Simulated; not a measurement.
# Ba3Ir: what a guessed cell relaxes into, part 2 of 3

The task: take a trial cell of Ba3Ir to zero force and stress.

DFT PBE, scalar-relativistic, plane waves, PAW. Earlier steps stand in the parts before.

### 3 A loose first relaxation

Edit input.yaml of step 2 so:

```diff
@@ -23 +23,6 @@
   eigenvalues: true
+relax:
+  adjacent_minimum: "off"
+  f_tol: 0.04
+  max_steps: 70
+  cell: { stress_tol: 0.4 }
```

Launch:

```console
$ dft run input.yaml --threads 1 --pin off --max-ram 2048MiB --backend cpu --events-out ev --progress --plain --runs-dir out
```

Output:

```text
Warning: RAYON_NUM_THREADS=1 ignored (pool sized by the plan → 1); use --threads N
Engine: dft, aarch64-unknown-linux-gnu
Pseudopotentials: kind: paw
Pseudopotential: Ba, paw, valence charge 10, recommended cutoff 420 eV (normal), Ba.paw
Pseudopotential: Ir, paw, valence charge 17, recommended cutoff 420 eV (normal), Ir.paw
Functional definition: PBE
  parameter kappa = 0.804
  parameter beta = 0.06672455060314922
  exchange = pbe_x(kappa = kappa, mu = beta*pi^2/3)
  correlation = pbe_c(beta = beta)
Crystal: 4 atoms, lattice volume = 123.833 Å³
Basis set: ecut = 420 eV, 2449 PW (Γ), exchange–correlation on 72×72×80 points (8 copies of the dense FFT grid, shifted against one another)
Bands: 29, of which v1, the nominal top of the filled ones, is band 24 counted from 1 (23 counted from 0)
Symmetry: 24 space group operations
Space group: P6/mmm (ITA 191), of the structure as read, at distance tolerance 5.0e-5 Å
k-points: 21 of 144
Non-local potential: Ba, projectors of the file, l = 0: 3, l = 1: 2, l = 2: 2, l = 3: 2
Non-local potential: Ir, projectors of the file, l = 0: 3, l = 1: 2, l = 2: 2, l = 3: 1
PAW form: soft (Blöchl's): semilocal exchange-correlation on the pseudo side does not see the compensation charge
PAW one-centre angular grid: Ba, 194 points (default); XC on 64 Gauss nodes
PAW one-centre angular grid: Ir, 590 points (default); XC on 64 Gauss nodes
Initial density: superposition of atomic densities (neutral atoms: chi_scale 0, normalization atom), corrected by the library's trained network
Initial wavefunctions: pseudopotential atomic-orbital guess
Functional: x = pbe(κ = 0.804, μ = 0.2195149727645171), c = pbe(β = 0.06672455060314922)
SCF iter   1: F=—  HF=-29781.107998 eV  |F-HF|=—  |Δ(HF+E_count)|=         —  Δρ=7.04e-3  dr2=4.83e-2  ethr=1.77e-3  ⟨swp⟩=7.7  Hψ=3250  notcnv=0
preconditioner: auto → Kerker (q_TF=auto, 2.321 Å⁻¹)  [metal: Δε(μ)=0.042 eV  Ē_g=9.697 eV  σ=0.100 eV  W_gap=0.23  n_scr=22 (ndim 8)  ℏωp=19.2 eV  f_vac=0.000  D(μ)=3.46/eV (n_scr^D=20)]
SCF iter   2: F=—  HF=-29781.097195 eV  |F-HF|=—  |Δ(HF+E_count)|=   1.08e-2  Δρ=3.79e-3  dr2=1.68e-2  ethr=1.03e-4  ⟨swp⟩=2.0  Hψ=1077  notcnv=0
SCF iter   3: F=—  HF=-29781.092921 eV  |F-HF|=—  |Δ(HF+E_count)|=   4.27e-3  Δρ=9.55e-4  dr2=1.79e-3  ethr=3.58e-5  ⟨swp⟩=2.2  Hψ=998  notcnv=0
SCF iter   4: F=—  HF=-29781.092735 eV  |F-HF|=—  |Δ(HF+E_count)|=   1.87e-4  Δρ=4.18e-4  dr2=2.54e-4  ethr=3.82e-6  ⟨swp⟩=2.0  Hψ=1031  notcnv=0
SCF iter   5: F=—  HF=-29781.092757 eV  |F-HF|=—  |Δ(HF+E_count)|=   2.27e-5  Δρ=1.27e-4  dr2=3.36e-5  ethr=5.40e-7  ⟨swp⟩=2.0  Hψ=973  notcnv=0
SCF iter   6: F=—  HF=-29781.092759 eV  |F-HF|=—  |Δ(HF+E_count)|=   1.89e-6  Δρ=4.26e-5  dr2=5.80e-6  ethr=7.16e-8  ⟨swp⟩=2.1  Hψ=888  notcnv=0
SCF iter   7: F=—  HF=-29781.092759 eV  |F-HF|=—  |Δ(HF+E_count)|=   6.14e-8  Δρ=7.19e-6  dr2=1.48e-7  ethr=1.23e-8  ⟨swp⟩=2.2  Hψ=977  notcnv=0
SCF iter   8: F=-29781.092759 eV  HF=-29781.092759 eV  |F-HF|=4.51e-10  |Δ(HF+E_count)|=   1.32e-8  Δρ=1.67e-6  dr2=5.57e-9  ethr=2.13e-10  ⟨swp⟩=7.0  Hψ=2709  notcnv=0
SCF 1 converged in 8 iterations: F = -29781.092759 eV  dr2 = 5.57e-9
relax step   1: F+E_penalty+E_count = -29781.09275921 eV  Δ(F+E_penalty+E_count) = +0.000e0 eV  max|allowed force component| = 7.401e-17 eV/Å  Δτ_max = 0.0000 Å  P = +19.911 GPa  Ω = 123.833 Å³  (8 SCF iters, dr2 threshold 1.00e-7 eV, accepted)
Crystal: 4 atoms, lattice volume = 141.402 Å³
Basis set: ecut = 420 eV, 2761 PW (Γ), exchange–correlation on 72×72×80 points (8 copies of the dense FFT grid, shifted against one another)
Initial density: handed on by an earlier stage of this run
Initial wavefunctions: those handed on with the density
iter 1 solved again at ethr=5.28e-4 eV; its pass at ethr=3.10e-3 eV (dr2=2.48e-1 eV) is discarded
SCF iter   1: F=—  HF=-29782.751225 eV  |F-HF|=—  |Δ(HF+E_count)|=         —  Δρ=8.48e-3  dr2=2.51e-1  ethr=5.28e-4  ⟨swp⟩=2.0  Hψ=4113  notcnv=0
preconditioner: auto → Kerker (q_TF=auto, 2.271 Å⁻¹)  [metal: Δε(μ)=0.025 eV  Ē_g=9.492 eV  σ=0.100 eV  W_gap=0.14  n_scr=22 (ndim 8)  ℏωp=17.9 eV  f_vac=0.000  D(μ)=6.39/eV (n_scr^D=58)]
SCF iter   2: F=—  HF=-29782.713995 eV  |F-HF|=—  |Δ(HF+E_count)|=   3.72e-2  Δρ=4.65e-3  dr2=1.09e-1  ethr=5.28e-4  ⟨swp⟩=2.2  Hψ=1012  notcnv=0
SCF iter   3: F=—  HF=-29782.697569 eV  |F-HF|=—  |Δ(HF+E_count)|=   1.64e-2  Δρ=2.87e-3  dr2=2.86e-2  ethr=2.32e-4  ⟨swp⟩=2.1  Hψ=903  notcnv=0
SCF iter   4: F=—  HF=-29782.692066 eV  |F-HF|=—  |Δ(HF+E_count)|=   5.50e-3  Δρ=5.92e-4  dr2=7.86e-4  ethr=6.08e-5  ⟨swp⟩=2.1  Hψ=1124  notcnv=0
SCF iter   5: F=—  HF=-29782.691948 eV  |F-HF|=—  |Δ(HF+E_count)|=   1.18e-4  Δρ=1.60e-4  dr2=1.00e-4  ethr=1.67e-6  ⟨swp⟩=2.0  Hψ=1142  notcnv=0
SCF iter   6: F=—  HF=-29782.691921 eV  |F-HF|=—  |Δ(HF+E_count)|=   2.69e-5  Δρ=5.69e-5  dr2=9.78e-6  ethr=2.14e-7  ⟨swp⟩=2.0  Hψ=1110  notcnv=0
SCF iter   7: F=—  HF=-29782.691922 eV  |F-HF|=—  |Δ(HF+E_count)|=   9.72e-7  Δρ=1.32e-5  dr2=4.88e-7  ethr=2.08e-8  ⟨swp⟩=2.1  Hψ=1100  notcnv=0
SCF iter   8: F=-29782.691922 eV  HF=-29782.691922 eV  |F-HF|=6.74e-9  |Δ(HF+E_count)|=   1.68e-7  Δρ=3.05e-6  dr2=1.87e-8  ethr=8.51e-10  ⟨swp⟩=8.4  Hψ=3401  notcnv=0
SCF 2 converged in 8 iterations: F = -29782.691922 eV  dr2 = 1.87e-8
relax step   2: F+E_penalty+E_count = -29782.69192200 eV  Δ(F+E_penalty+E_count) = -1.599e0 eV  max|allowed force component| = 2.053e-17 eV/Å  Δτ_max = 0.0000 Å  P = +10.135 GPa  Ω = 141.402 Å³  energy of the carried Pulay correction = -1.207e-3 eV  (8 SCF iters, dr2 threshold 4.00e-7 eV, accepted)
Crystal: 4 atoms, lattice volume = 160.285 Å³
Basis set: ecut = 420 eV, 3115 PW (Γ), exchange–correlation on 72×72×80 points (8 copies of the dense FFT grid, shifted against one another)
iter 1 solved again at ethr=3.41e-4 eV; its pass at ethr=3.10e-3 eV (dr2=1.60e-1 eV) is discarded
SCF iter   1: F=—  HF=-29783.532750 eV  |F-HF|=—  |Δ(HF+E_count)|=         —  Δρ=7.26e-3  dr2=1.64e-1  ethr=3.41e-4  ⟨swp⟩=2.0  Hψ=4234  notcnv=0
preconditioner: auto → Kerker (q_TF=auto, 2.224 Å⁻¹)  [metal: Δε(μ)=0.014 eV  Ē_g=9.358 eV  σ=0.100 eV  W_gap=0.08  n_scr=22 (ndim 8)  ℏωp=16.8 eV  f_vac=0.000  D(μ)=6.12/eV (n_scr^D=58)]
SCF iter   2: F=—  HF=-29783.512325 eV  |F-HF|=—  |Δ(HF+E_count)|=   2.04e-2  Δρ=3.83e-3  dr2=8.34e-2  ethr=3.41e-4  ⟨swp⟩=2.3  Hψ=919  notcnv=0
SCF iter   3: F=—  HF=-29783.504139 eV  |F-HF|=—  |Δ(HF+E_count)|=   8.19e-3  Δρ=2.17e-3  dr2=3.14e-2  ethr=1.77e-4  ⟨swp⟩=1.7  Hψ=727  notcnv=0
SCF iter   4: F=—  HF=-29783.499238 eV  |F-HF|=—  |Δ(HF+E_count)|=   4.90e-3  Δρ=4.61e-4  dr2=6.17e-4  ethr=6.69e-5  ⟨swp⟩=2.2  Hψ=1032  notcnv=0
SCF iter   5: F=—  HF=-29783.499116 eV  |F-HF|=—  |Δ(HF+E_count)|=   1.22e-4  Δρ=1.98e-4  dr2=1.55e-4  ethr=1.31e-6  ⟨swp⟩=2.3  Hψ=1269  notcnv=0
SCF iter   6: F=—  HF=-29783.499067 eV  |F-HF|=—  |Δ(HF+E_count)|=   4.86e-5  Δρ=4.36e-5  dr2=5.74e-6  ethr=3.30e-7  ⟨swp⟩=2.0  Hψ=863  notcnv=0
SCF iter   7: F=—  HF=-29783.499068 eV  |F-HF|=—  |Δ(HF+E_count)|=   1.43e-6  Δρ=1.49e-5  dr2=6.80e-7  ethr=1.22e-8  ⟨swp⟩=2.2  Hψ=1112  notcnv=0
SCF iter   8: F=-29783.499069 eV  HF=-29783.499069 eV  |F-HF|=1.28e-8  |Δ(HF+E_count)|=   2.17e-7  Δρ=3.11e-6  dr2=3.20e-8  ethr=8.51e-10  ⟨swp⟩=9.5  Hψ=3564  notcnv=0
SCF 3 converged in 8 iterations: F = -29783.499069 eV  dr2 = 3.20e-8
relax step   3: F+E_penalty+E_count = -29783.49906851 eV  Δ(F+E_penalty+E_count) = -8.071e-1 eV  max|allowed force component| = 3.701e-17 eV/Å  Δτ_max = 0.0000 Å  P = +4.086 GPa  Ω = 160.285 Å³  energy of the carried Pulay correction = -2.348e-3 eV  (8 SCF iters, dr2 threshold 4.00e-7 eV, accepted)
Crystal: 4 atoms, lattice volume = 181.209 Å³
Basis set: ecut = 420 eV, 3513 PW (Γ), exchange–correlation on 72×72×80 points (8 copies of the dense FFT grid, shifted against one another)
iter 1 solved again at ethr=4.43e-4 eV; its pass at ethr=3.10e-3 eV (dr2=2.08e-1 eV) is discarded
SCF iter   1: F=—  HF=-29783.769830 eV  |F-HF|=—  |Δ(HF+E_count)|=         —  Δρ=8.10e-3  dr2=2.18e-1  ethr=4.43e-4  ⟨swp⟩=2.2  Hψ=4408  notcnv=0
preconditioner: auto → Kerker (q_TF=auto, 2.179 Å⁻¹)  [metal: Δε(μ)=0.089 eV  Ē_g=9.204 eV  σ=0.100 eV  W_gap=0.42  n_scr=28 (ndim 8)  ℏωp=15.8 eV  f_vac=0.000  D(μ)=4.99/eV (n_scr^D=28)]
SCF iter   2: F=—  HF=-29783.740426 eV  |F-HF|=—  |Δ(HF+E_count)|=   2.94e-2  Δρ=3.20e-3  dr2=3.92e-2  ethr=4.43e-4  ⟨swp⟩=2.0  Hψ=910  notcnv=0
SCF iter   3: F=—  HF=-29783.736830 eV  |F-HF|=—  |Δ(HF+E_count)|=   3.60e-3  Δρ=1.22e-3  dr2=1.02e-2  ethr=8.34e-5  ⟨swp⟩=2.0  Hψ=863  notcnv=0
SCF iter   4: F=—  HF=-29783.735990 eV  |F-HF|=—  |Δ(HF+E_count)|=   8.40e-4  Δρ=7.28e-4  dr2=2.12e-3  ethr=2.17e-5  ⟨swp⟩=2.3  Hψ=865  notcnv=0
SCF iter   5: F=—  HF=-29783.735666 eV  |F-HF|=—  |Δ(HF+E_count)|=   3.24e-4  Δρ=2.44e-4  dr2=2.54e-4  ethr=4.50e-6  ⟨swp⟩=2.1  Hψ=1080  notcnv=0
SCF iter   6: F=—  HF=-29783.735632 eV  |F-HF|=—  |Δ(HF+E_count)|=   3.32e-5  Δρ=1.07e-4  dr2=4.51e-5  ethr=5.41e-7  ⟨swp⟩=2.3  Hψ=1042  notcnv=0
SCF iter   7: F=—  HF=-29783.735628 eV  |F-HF|=—  |Δ(HF+E_count)|=   4.40e-6  Δρ=1.21e-5  dr2=7.23e-7  ethr=9.59e-8  ⟨swp⟩=2.0  Hψ=794  notcnv=0
SCF iter   8: F=-29783.735628 eV  HF=-29783.735628 eV  |F-HF|=1.49e-10  |Δ(HF+E_count)|=   1.89e-7  Δρ=4.33e-6  dr2=5.70e-8  ethr=8.51e-10  ⟨swp⟩=9.2  Hψ=3461  notcnv=0
SCF 4 converged in 8 iterations: F = -29783.735628 eV  dr2 = 5.70e-8
relax step   4: F+E_penalty+E_count = -29783.73562825 eV  Δ(F+E_penalty+E_count) = -2.366e-1 eV  max|allowed force component| = 3.701e-17 eV/Å  Δτ_max = 0.0000 Å  P = -0.173 GPa  Ω = 181.209 Å³  energy of the carried Pulay correction = -3.440e-3 eV  (8 SCF iters, dr2 threshold 4.00e-7 eV, accepted)
Basis set: ecut = 420 eV, 3513 PW (Γ), exchange–correlation on 80×80×90 points (8 copies of the dense FFT grid, shifted against one another)
Initial wavefunctions: pseudopotential atomic-orbital guess (no wavefunctions were taken with the density)
iter 1 solved again at ethr=3.56e-6 eV; its pass at ethr=3.10e-3 eV (dr2=1.67e-3 eV) is discarded
SCF iter   1: F=—  HF=-29783.786089 eV  |F-HF|=—  |Δ(HF+E_count)|=         —  Δρ=1.28e-3  dr2=7.40e-4  ethr=3.56e-6  ⟨swp⟩=3.0  Hψ=4641  notcnv=0
preconditioner: auto → Resta (q_TF=auto, 2.179 Å⁻¹)  ε∞=4.0  [insulator: Δε(μ)=0.133 eV  Ē_g=9.177 eV  σ=0.100 eV  W_gap=0.52  n_scr=28 (ndim 8)  ℏωp=15.8 eV  f_vac=0.000  D(μ)=4.73/eV (n_scr^D=28)  ε∞_Penn≈4.0]
SCF iter   2: F=—  HF=-29783.787251 eV  |F-HF|=—  |Δ(HF+E_count)|=   1.16e-3  Δρ=6.02e-4  dr2=1.07e-4  ethr=1.57e-6  ⟨swp⟩=2.0  Hψ=1077  notcnv=0
SCF iter   3: F=—  HF=-29783.787666 eV  |F-HF|=—  |Δ(HF+E_count)|=   4.15e-4  Δρ=1.61e-4  dr2=6.39e-6  ethr=2.28e-7  ⟨swp⟩=2.0  Hψ=1079  notcnv=0
SCF iter   4: F=—  HF=-29783.787693 eV  |F-HF|=—  |Δ(HF+E_count)|=   2.69e-5  Δρ=1.36e-5  dr2=1.47e-7  ethr=1.36e-8  ⟨swp⟩=2.0  Hψ=1098  notcnv=0
SCF iter   5: F=—  HF=-29783.787726 eV  |F-HF|=—  |Δ(HF+E_count)|=   3.29e-5  Δρ=8.60e-7  dr2=2.43e-9  ethr=3.12e-10  ⟨swp⟩=2.1  Hψ=1039  notcnv=0
SCF iter   6: F=-29783.787726 eV  HF=-29783.787726 eV  |F-HF|=4.00e-11  |Δ(HF+E_count)|=  2.84e-10  Δρ=2.03e-7  dr2=1.26e-10  ethr=5.18e-12  ⟨swp⟩=4.7  Hψ=2667  notcnv=0
SCF 5 converged in 6 iterations: F = -29783.787726 eV  dr2 = 1.26e-10
relax step   5: F+E_penalty+E_count = -29783.78772608 eV  Δ(F+E_penalty+E_count) = -5.210e-2 eV  max|allowed force component| = 1.972e-31 eV/Å  Δτ_max = 0.0000 Å  P = +0.402 GPa  Ω = 181.209 Å³  stress off target by 4.05e-1 GPa  SCF on the basis re-selected at this cell (its energy is not comparable with the rows above)  (6 SCF iters)
basis re-selected at this cell: Δ(F+E_penalty+E_count) = -5.210e-2 eV, ΔP = +0.575 GPa vs the last step (what re-selecting the basis moved, of the pressure what is left beyond the Pulay correction that the steps carried, after the strain that the cell walked since its last selection, with what the two solves' SCF thresholds leave and, on support functions, any second-order correction that the steps lacked; it is no measure of the basis error at this ecutwfc). The dense FFT grid was sized anew with the basis: this SCF ran on 40×40×45 points, the steps before it on 36×36×40, so part of this shift can come from that change (see relax.cell in the input reference). This SCF's stress stands 4.05e-1 GPa from its target on what of the cell is left free (relax.cell.stress_tol is 4.00e-1 GPa) and its largest allowed force component is 1.97e-31 eV/Å (relax.f_tol is 4.00e-2 eV/Å): not within both, so this SCF does not close the relaxation
Crystal: 4 atoms, lattice volume = 183.918 Å³
Basis set: ecut = 420 eV, 3573 PW (Γ), exchange–correlation on 80×80×90 points (8 copies of the dense FFT grid, shifted against one another)
iter 1 solved again at ethr=5.52e-6 eV; its pass at ethr=3.10e-3 eV (dr2=2.60e-3 eV) is discarded
SCF iter   1: F=—  HF=-29783.791857 eV  |F-HF|=—  |Δ(HF+E_count)|=         —  Δρ=1.01e-3  dr2=3.60e-3  ethr=5.52e-6  ⟨swp⟩=2.0  Hψ=3406  notcnv=0
eigensolver tolerance schedule calibrated: the retry pair's looser diagonalisation under-reported the residual by θ = 0.28 (0.10/decade); ethr = c·dr2/N_el runs at the constant in force after the calibration composes with the one it found (an armed cap, an earlier calibration), c = 9.7e-2
preconditioner: auto → Resta (q_TF=auto, 2.173 Å⁻¹)  ε∞=3.9  [insulator: Δε(μ)=0.135 eV  Ē_g=9.171 eV  σ=0.100 eV  W_gap=0.53  n_scr=28 (ndim 8)  ℏωp=15.7 eV  f_vac=0.000  D(μ)=4.73/eV (n_scr^D=28)  ε∞_Penn≈3.9]
SCF iter   2: F=—  HF=-29783.791386 eV  |F-HF|=—  |Δ(HF+E_count)|=   4.71e-4  Δρ=2.49e-4  dr2=1.67e-4  ethr=5.52e-6  ⟨swp⟩=2.0  Hψ=774  notcnv=0
SCF iter   3: F=—  HF=-29783.791387 eV  |F-HF|=—  |Δ(HF+E_count)|=   1.24e-6  Δρ=9.49e-5  dr2=2.48e-5  ethr=3.44e-7  ⟨swp⟩=2.1  Hψ=924  notcnv=0
SCF iter   4: F=—  HF=-29783.791388 eV  |F-HF|=—  |Δ(HF+E_count)|=   9.96e-7  Δρ=1.38e-5  dr2=5.86e-7  ethr=5.11e-8  ⟨swp⟩=2.4  Hψ=1031  notcnv=0
iter 5 did not close the SCF: its close was put off for the readings that it lacked (scf_convergence_deferred on its scf_iter line)
SCF iter   5: F=-29783.791388 eV  HF=-29783.791388 eV  |F-HF|=4.66e-9  |Δ(HF+E_count)|=   2.21e-7  Δρ=2.83e-6  dr2=1.62e-8  ethr=1.21e-9  ⟨swp⟩=2.0  Hψ=1081  notcnv=0
SCF iter   6: F=-29783.791388 eV  HF=-29783.791388 eV  |F-HF|=1.96e-10  |Δ(HF+E_count)|=   7.55e-9  Δρ=6.30e-7  dr2=1.01e-9  ethr=3.33e-11  ⟨swp⟩=3.2  Hψ=2287  notcnv=0
SCF 6 converged in 6 iterations: F = -29783.791388 eV  dr2 = 1.01e-9
relax step   6: F+E_penalty+E_count = -29783.79138810 eV  Δ(F+E_penalty+E_count) = -3.662e-3 eV  max|allowed force component| = 1.850e-17 eV/Å  Δτ_max = 0.0000 Å  P = +0.049 GPa  Ω = 183.918 Å³  energy of the carried Pulay correction = -1.141e-4 eV  (6 SCF iters, dr2 threshold 4.00e-7 eV, accepted)
iter 1 solved again at ethr=9.33e-7 eV; its pass at ethr=3.10e-3 eV (dr2=4.38e-4 eV) is discarded
SCF iter   1: F=—  HF=-29783.791396 eV  |F-HF|=—  |Δ(HF+E_count)|=         —  Δρ=4.47e-5  dr2=1.15e-7  ethr=9.33e-7  ⟨swp⟩=3.0  Hψ=4881  notcnv=0
eigensolver tolerance schedule: the retry pair's looser diagonalisation over-reported the residual by 3803.05 of it (diagonalisation noise at an unbounded share of the residual, at the tolerance the schedule requests for it); recorded, not acted on — ethr = c·dr2/N_el stays at c = 1.0e-1
preconditioner: auto → Resta (q_TF=auto, 2.173 Å⁻¹)  ε∞=3.9  [insulator: Δε(μ)=0.138 eV  Ē_g=9.168 eV  σ=0.100 eV  W_gap=0.54  n_scr=28 (ndim 8)  ℏωp=15.7 eV  f_vac=0.000  D(μ)=4.73/eV (n_scr^D=28)  ε∞_Penn≈3.9]
SCF iter   2: F=—  HF=-29783.791466 eV  |F-HF|=—  |Δ(HF+E_count)|=   7.01e-5  Δρ=2.25e-5  dr2=2.81e-8  ethr=2.45e-10  ⟨swp⟩=3.3  Hψ=1488  notcnv=0
SCF iter   3: F=—  HF=-29783.791481 eV  |F-HF|=—  |Δ(HF+E_count)|=   1.52e-5  Δρ=2.14e-6  dr2=4.24e-9  ethr=5.97e-11  ⟨swp⟩=2.0  Hψ=1098  notcnv=0
iter 4 did not close the SCF: its close was put off for the readings that it lacked (scf_convergence_deferred on its scf_iter line)
SCF iter   4: F=-29783.791481 eV  HF=-29783.791481 eV  |F-HF|=1.09e-9  |Δ(HF+E_count)|=   1.09e-7  Δρ=3.24e-7  dr2=2.33e-10  ethr=9.03e-12  ⟨swp⟩=2.0  Hψ=740  notcnv=0
iter 5 did not close the SCF: its close was put off for the readings that it lacked (scf_convergence_deferred on its scf_iter line)
SCF iter   5: F=-29783.791481 eV  HF=-29783.791481 eV  |F-HF|=1.46e-11  |Δ(HF+E_count)|=   1.25e-9  Δρ=4.68e-8  dr2=3.81e-12  ethr=1.00e-12  ⟨swp⟩=2.0  Hψ=1004  notcnv=0
SCF iter   6: F=-29783.791481 eV  HF=-29783.791481 eV  |F-HF|=1.09e-11  |Δ(HF+E_count)|=  7.28e-12  Δρ=1.02e-8  dr2=3.02e-13  ethr=1.00e-12  ⟨swp⟩=3.5  Hψ=1891  notcnv=0
SCF 7 converged in 6 iterations: F = -29783.791481 eV  dr2 = 3.02e-13
relax step   7: F+E_penalty+E_count = -29783.79148138 eV  Δ(F+E_penalty+E_count) = -9.328e-5 eV  max|allowed force component| = 3.701e-17 eV/Å  Δτ_max = 0.0000 Å  P = +0.047 GPa  Ω = 183.918 Å³  stress off target by 4.75e-2 GPa  SCF on the basis re-selected at this cell (its energy is not comparable with the rows above)  (6 SCF iters)
basis re-selected at this cell: Δ(F+E_penalty+E_count) = -9.328e-5 eV, ΔP = -0.002 GPa vs the last step (what re-selecting the basis moved, of the pressure what is left beyond the Pulay correction that the steps carried, after the strain that the cell walked since its last selection, with what the two solves' SCF thresholds leave and, on support functions, any second-order correction that the steps lacked; it is no measure of the basis error at this ecutwfc). This SCF's stress stands 4.75e-2 GPa from its target on what of the cell is left free (relax.cell.stress_tol is 4.00e-1 GPa) and its largest allowed force component is 3.70e-17 eV/Å (relax.f_tol is 4.00e-2 eV/Å): within both
SCF converged after 6 iterations
Free energy (F): -29783.791481 eV
Harris-Foulkes:  -29783.791481 eV  (|F-HF|=1.09e-11)
Internal energy: -29783.767853 eV  (E = F + TS)
E sigma→0 (E₀):  -29783.779667 eV
Entropy (-TS):   -0.023628 eV (-5.907 meV/atom)
Fermi energy:    7.765586 eV
--- Per-component energies (eV) ---
  E_band       = -540.812741
  E_kinetic    = 1128.742644
  E_local      = -4222.503699  (includes V_loc(G=0)·N_el)
  E_nonlocal   = 248.356192
  E_hartree    = 1674.826128
  E_xc         = -769.859705
  E_vxc        = -703.979566  (∫ρ·V_xc dr)
  E_paw        = -24902.258672  (= ΣΔE_a)
  E_vpaw       = -341.080630  (= ΣTr[D̂ρ^β])
  E_aug_tail   = 0.000059  (compensation charges beyond the density's cutoff)
  E_ewald      = -2941.070800
  E_smearing   = -0.023628  (= −TS)
  E_closure    = 0.000000  (closes the sum)
  Σ components = -29783.791481   (vs F -29783.791481, Δ=0.00e0)
--- Forces (eV/Å), atoms counted from 1 ---
  atom   1  Ba    -0.00000000     0.00000000     0.00000000
  atom   2  Ba     0.00000000     0.00000000     0.00000000
  atom   3  Ba     0.00000000    -0.00000000     0.00000000
  atom   4  Ir     0.00000000     0.00000000     0.00000000
  max |Σ_I F_I| component: 2.31e-17 eV/Å
--- Stress (GPa, compression-positive) ---
        0.047475      -0.000000       0.000000
        0.000000       0.047475       0.000000
        0.000000       0.000000       0.045973
  P = ⅓ Tr σ = 0.0470 GPa (0.470 kbar)
--- Band table (eV; the first three rows and the last of 21) ---
  k-point 0: bands = ["-82.9552", "-39.8727", "-39.8704", "-39.8704", "-20.9925", "-20.5484", "-20.1994", "-6.8136", "-6.8136", "-6.2573", "-5.7518", "-5.5582", "-5.5582", "-5.3454", "-5.3454", "-5.3250", "3.9953", "5.9235", "5.9651", "5.9651", "6.5695", "6.6448", "6.6448", "8.5509", "8.5509", "8.8431", "8.8431", "9.5520", "9.5520"]
  k-point 1: bands = ["-82.9552", "-39.8727", "-39.8704", "-39.8704", "-20.9921", "-20.5483", "-20.1973", "-6.8131", "-6.8131", "-6.2492", "-5.7545", "-5.5362", "-5.5362", "-5.4077", "-5.3709", "-5.3709", "4.3015", "6.1167", "6.1167", "6.2213", "6.6523", "6.6523", "6.8602", "8.2932", "8.2932", "8.3116", "8.3116", "9.4747", "10.4227"]
  k-point 2: bands = ["-82.9552", "-39.8727", "-39.8704", "-39.8704", "-20.9918", "-20.5483", "-20.1951", "-6.8127", "-6.8127", "-6.2390", "-5.7573", "-5.5038", "-5.5038", "-5.4904", "-5.4068", "-5.4068", "4.5882", "6.3028", "6.3028", "6.6610", "6.6610", "6.9005", "7.0507", "8.0116", "8.0116", "8.0455", "8.0455", "9.2187", "9.4907"]
  k-point 20: bands = ["-82.9552", "-39.8727", "-39.8704", "-39.8704", "-20.7758", "-20.7758", "-20.1945", "-7.0487", "-6.1137", "-6.1137", "-6.0321", "-6.0321", "-5.4900", "-5.4900", "-5.4640", "-5.1148", "5.2067", "5.8754", "5.8754", "6.2486", "6.2486", "6.9906", "7.0996", "8.2157", "8.2157", "8.6657", "8.6657", "10.1756", "10.2831"]
--- Relaxed structure (5 steps of the walk, 5 accepted, 2 SCFs on fresh bases) ---
  F+E_penalty+E_count = -29783.79148138 eV   max|allowed force component| = 3.701e-17 eV/Å   (the final SCF, on the basis selected at the relaxed cell)
  cell:  # Å, volume = 183.9177 Å³
    - [5.869888291726177, 3.953579869330936e-34, 0.0]
    - [-2.9349441458630885, 5.083472378011711, 0.0]
    - [0.0, 0.0, 6.163584115301741]
  atoms:
    - { symbol: Ba, position: [1.3909098815384673e-36, 9.056001980646757e-36, 0.5] }
    - { symbol: Ba, position: [0.3333333333333333, 0.6666666666666666, 0.0] }
    - { symbol: Ba, position: [0.6666666666666666, 0.3333333333333333, 0.0] }
    - { symbol: Ir, position: [8.748327970026956e-36, 1.811200396129354e-36, 0.0] }
```

Run time: 45 s. Hardware: 1 thread of Arm Neoverse V1, shared host; peak memory 0.46 GiB.

Relaxation path:

| step | E - E(step 1) (eV/cell) | largest force component (eV/Å) | pressure (GPa) | volume (Å³) |
| --- | --- | --- | --- | --- |
| 1 | 0.0000 | 0.0000 | 19.91 | 123.83 |
| 2 | -1.5992 | 0.0000 | 10.13 | 141.40 |
| 3 | -2.4063 | 0.0000 | 4.09 | 160.28 |
| 4 | -2.6429 | 0.0000 | -0.17 | 181.21 |
| 5 | -2.6950 | 0.0000 | 0.40 | 181.21 |
| 6 | -2.6986 | 0.0000 | 0.05 | 183.92 |
| 7 | -2.6987 | 0.0000 | 0.05 | 183.92 |

Step 1 is the start. Steps 5, 7 each repeat the geometry before them on a plane-wave basis chosen anew, so the energy can jump there without any move.

|  | before | after | change |
| --- | --- | --- | --- |
| a (Å) | 5.116 | 5.870 | +14.7 % |
| b (Å) | 5.116 | 5.870 | +14.7 % |
| c (Å) | 5.463 | 6.164 | +12.8 % |
| volume (Å³/atom) | 30.96 | 45.98 | +48.5 % |
| shortest distance (Å) | 2.732 | 3.082 | +12.8 % |
| space group (0.01 Å) | P6/mmm | P6/mmm | same |

The run keeps the 24 symmetry operations of the start, so it could not have lowered the symmetry.

[end of part 2 of 3]
